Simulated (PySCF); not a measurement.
# C5H4F2O: a tour of settings, part 2 of 2

PySCF 2.14.0. Atoms count from 0. Earlier steps stand in the parts before.

### Step 6. J couplings: LC-wPBE/def2-SVP

The job: settings as JSON, then the geometry in Å.

```
{"job": {"kind": "j", "xc": "LC-wPBE", "basis": "def2-SVP", "scf": {"max_cycle": 74}}, "charge": 0, "multiplicity": 1}
F      2.390770    -0.389334     1.150229
C      1.720143    -0.117225    -0.460747
F      2.443465     0.973132    -0.528289
C      0.389177    -0.077097    -0.052459
C     -0.444823     0.775254     0.612870
C     -1.757586     0.386820     0.257316
C     -1.618384    -0.666362    -0.593617
O     -0.324554    -0.956059    -0.788219
H      2.209773    -0.999463    -0.742874
H     -0.152701     1.571432     1.266003
H     -2.671569     0.832067     0.591544
H     -2.337271    -1.271056    -1.109547
```

Method: LC-wPBE/def2-SVP indirect spin-spin coupling, non-relativistic, gas phase.

What it wrote:

```text
final grid: 111944 points
cycle   1  E = -466.8516803085  dE =  1.962e+00  |g| = 1.058e+00  |ddm| = 3.928e+00
cycle   2  E = -466.6136995016  dE =  2.380e-01  |g| = 1.647e+00  |ddm| = 2.262e+00
cycle   3  E = -467.0868910112  dE = -4.732e-01  |g| = 1.779e-01  |ddm| = 1.439e+00
cycle   4  E = -467.0915431053  dE = -4.652e-03  |g| = 9.400e-02  |ddm| = 2.240e-01
cycle   5  E = -467.0931070442  dE = -1.564e-03  |g| = 1.282e-02  |ddm| = 8.203e-02
cycle   6  E = -467.0931768073  dE = -6.976e-05  |g| = 7.218e-03  |ddm| = 2.898e-02
cycle   7  E = -467.0931961731  dE = -1.937e-05  |g| = 2.617e-03  |ddm| = 1.205e-02
cycle   8  E = -467.0932004424  dE = -4.269e-06  |g| = 1.044e-03  |ddm| = 6.589e-03
cycle   9  E = -467.0932010379  dE = -5.954e-07  |g| = 4.616e-04  |ddm| = 2.244e-03
cycle  10  E = -467.0932011827  dE = -1.449e-07  |g| = 1.019e-04  |ddm| = 1.330e-03
cycle  11  E = -467.0932011927  dE = -9.911e-09  |g| = 4.688e-05  |ddm| = 3.099e-04
cycle  12  E = -467.0932011943  dE = -1.607e-09  |g| = 1.487e-05  |ddm| = 1.311e-04
cycle  13  E = -467.0932011945  dE = -1.868e-10  |g| = 8.823e-06  |ddm| = 4.308e-05
converged SCF energy = -467.0932011945

Indirect spin-spin couplings (Hz)
  i      j    bonds     total        FC       PSO       DSO        SD
  0 F    1 C    1    129.743    -2.392    60.273     0.806    71.056
  0 F    2 F    2   1036.315   612.066   194.678     0.353   229.218
  0 F    3 C    2      4.982     7.586     3.434     0.397    -6.434
  0 F    4 C    3     35.084    40.203    -2.842     0.057    -2.335
  0 F    5 C    4    -23.634   -24.801    -0.481    -0.191     1.839
  0 F    6 C    4     32.260    35.188     1.951    -0.247    -4.631
  0 F    7 O    3    -17.335   -18.408    -3.804     0.061     4.817
  0 F    8 H    2     -9.850    -3.751     2.085     0.966    -9.150
  0 F    9 H    4    -13.878   -13.612    -1.505     0.301     0.938
  0 F   10 H    5      5.214     5.016     0.577    -0.902     0.523
  0 F   11 H    5     -7.452   -11.188     1.739    -1.060     3.056
  1 C    2 F    1   -430.144  -382.438   -45.264     1.022    -3.465
  1 C    3 C    1    223.040   225.699    -3.066     0.407         -
  1 C    4 C    2      2.699     2.172     0.536    -0.009         -
  1 C    5 C    3      6.306     6.162     0.214    -0.071         -
  1 C    6 C    3      5.445     5.232     0.296    -0.083         -
  1 C    7 O    2    -36.761   -36.647    -0.064    -0.050         -
  1 C    8 H    1    278.642   278.361    -1.138     1.419         -
  1 C    9 H    3      2.490     2.488     0.082    -0.080         -
  1 C   10 H    4     -0.637    -0.552     0.269    -0.354         -
  1 C   11 H    4      1.683     1.723     0.298    -0.338         -
  2 F    3 C    2     25.954    26.607    -3.165     0.066     2.446
  2 F    4 C    3     10.163    13.246    -0.820     0.001    -2.263
  2 F    5 C    4     -7.292    -7.932    -0.074    -0.230     0.944
  2 F    6 C    4      9.783    11.253     1.020    -0.306    -2.184
  2 F    7 O    3      0.268     1.189    -0.651     0.142    -0.413
  2 F    8 H    2     72.433    76.115    -1.560    -1.438    -0.685
  2 F    9 H    4     -4.182    -4.033    -0.466     0.257     0.060
  2 F   10 H    5      1.770     1.886     0.683    -0.984     0.185
  2 F   11 H    5     -2.962    -3.549     1.026    -1.214     0.775
  3 C    4 C    1    190.668   197.354    -7.033     0.346         -
  3 C    5 C    2     -9.113    -9.137    -0.021     0.045         -
  3 C    6 C    2     21.640    22.207    -0.579     0.012         -
  3 C    7 O    1     17.916    12.717     5.387    -0.189         -
  3 C    8 H    2      7.540     7.959    -0.330    -0.090         -
  3 C    9 H    2     -2.040    -0.833    -1.034    -0.173         -
  3 C   10 H    3     10.623    10.891     0.225    -0.493         -
  3 C   11 H    3      0.953     1.321     0.251    -0.619         -
  4 C    5 C    1    133.229   137.894    -4.924     0.259         -
  4 C    6 C    2    -10.202   -10.127    -0.086     0.011         -
  4 C    7 O    2     -2.992    -4.305     1.305     0.008         -
  4 C    8 H    3      3.470     3.577     0.381    -0.489         -
  4 C    9 H    1    239.651   239.133    -0.500     1.017         -
  4 C   10 H    2     -0.134     0.825    -0.591    -0.368         -
  4 C   11 H    3      8.243     8.603     0.245    -0.606         -
  5 C    6 C    1    169.190   176.391    -7.460     0.259         -
  5 C    7 O    2      0.008    -1.123     1.116     0.014         -
  5 C    8 H    4      0.176     0.327     0.247    -0.398         -
  5 C    9 H    2     -1.005    -0.109    -0.527    -0.370         -
  5 C   10 H    1    238.073   237.386    -0.245     0.932         -
  5 C   11 H    2      7.999     9.155    -0.642    -0.515         -
  6 C    7 O    1     20.725    13.892     6.982    -0.149         -
  6 C    9 H    3     10.388    10.701     0.264    -0.576         -
  6 C   10 H    2      4.350     5.730    -0.972    -0.408         -
  6 C   11 H    1    267.010   266.639    -0.680     1.051         -
  7 O    8 H    3     -4.111    -4.054     0.065    -0.122         -
  7 O    9 H    3     -3.192    -3.513    -0.005     0.325         -
  7 O   10 H    3     -3.872    -4.198    -0.009     0.335         -
  7 O   11 H    2    -19.448   -20.586     0.987     0.151         -
  8 H    9 H    4     -1.120    -0.468     1.230    -1.882         -
  8 H   11 H    5     -0.425    -0.108     0.799    -1.116         -
  9 H   10 H    3      2.883     3.229     0.609    -0.956         -
  9 H   11 H    4     -1.198    -0.383     1.448    -2.263         -
 10 H   11 H    3      1.660     2.182     0.706    -1.228         -
```

It took 27 s on 1 thread of Intel Xeon Platinum 8488C, shared host; peak memory 0.63 GiB.

A normal end doesn't make this result sound: one atom of the first bond was moved so that the bond is 1.3 times as long. Its HOMO lies at -9.72 eV, against -7.14 eV in step 4 (PBE0/pcJ-1), a different level, so the two don't compare directly.

### Step 7. Comparing the runs: electronic excitations

Excitations and ground-state properties, with basis size and wall time:

| run | lowest singlet (eV) | brightest (eV) | f | gap (eV) | α (Å³) | μ (D) | functions | time |
| --- | --- | --- | --- | --- | --- | --- | --- | --- |
| HCTH407/cc-pVDZ in methanol | 6.24 | 8.35 | 0.362 | 4.71 | 9.74 | 2.55 | 132 | 14 s |
| KT2/def2-SVPD | 5.79 | 5.79 | 0.247 | 4.61 | 9.47 | 2.41 | 201 | 33 s |

### Step 8. Summary of results

What follows sums up all 2 parts.

```
                                  quantity                                            value
          lowest singlet (HCTH407/cc-pVDZ)                      6.24 eV (199 nm), f = 0.247
  brightest single state of those computed                      state 8, 8.35 eV, f = 0.362
                            lowest triplet                                          3.99 eV
largest coupling of the table (PBE0/pcJ-1)                          ²J(F,F) F0–F2, 291.5 Hz
               range of the lowest singlet                                  5.79 to 6.24 eV
             property runs in this session  5, of which 0 failed and 2 gave unsound results
```

**Reading.** Single values in the summary come from the first sound run of each kind (HCTH407/cc-pVDZ; PBE0/pcJ-1), which need not be the best level. The lowest singlet, at 6.24 eV, is HOMO→LUMO 0.58, HOMO−1→LUMO 0.20 and is bright; of the 25 states computed, the strongest absorption comes from state 8 at 8.35 eV. The lowest triplet lies 2.25 eV below the lowest singlet. The basis of HCTH407/cc-pVDZ has no diffuse functions, so Rydberg states are missing and the high states are unreliable. Of the pairs tabulated at PBE0/pcJ-1, F0–F2 couples most strongly (291.5 Hz; Fermi contact 84.2 Hz). Couplings across rotatable bonds belong to this one conformer; where others are populated, the observed values are averages. Density functionals describe couplings to fluorine poorly, F–F couplings above all, so those rows are rough. The lowest singlet runs from 5.79 eV (KT2/def2-SVPD) to 6.24 eV (HCTH407/cc-pVDZ in methanol), while the orbital gap spans 4.61 to 4.71 eV. Some runs use the Tamm-Dancoff approximation and others full TDDFT, which shifts states apart from functional and basis. The lowest state need not be the same one in every run. The runs solved for a few states only, so the brightest column depends on that window.
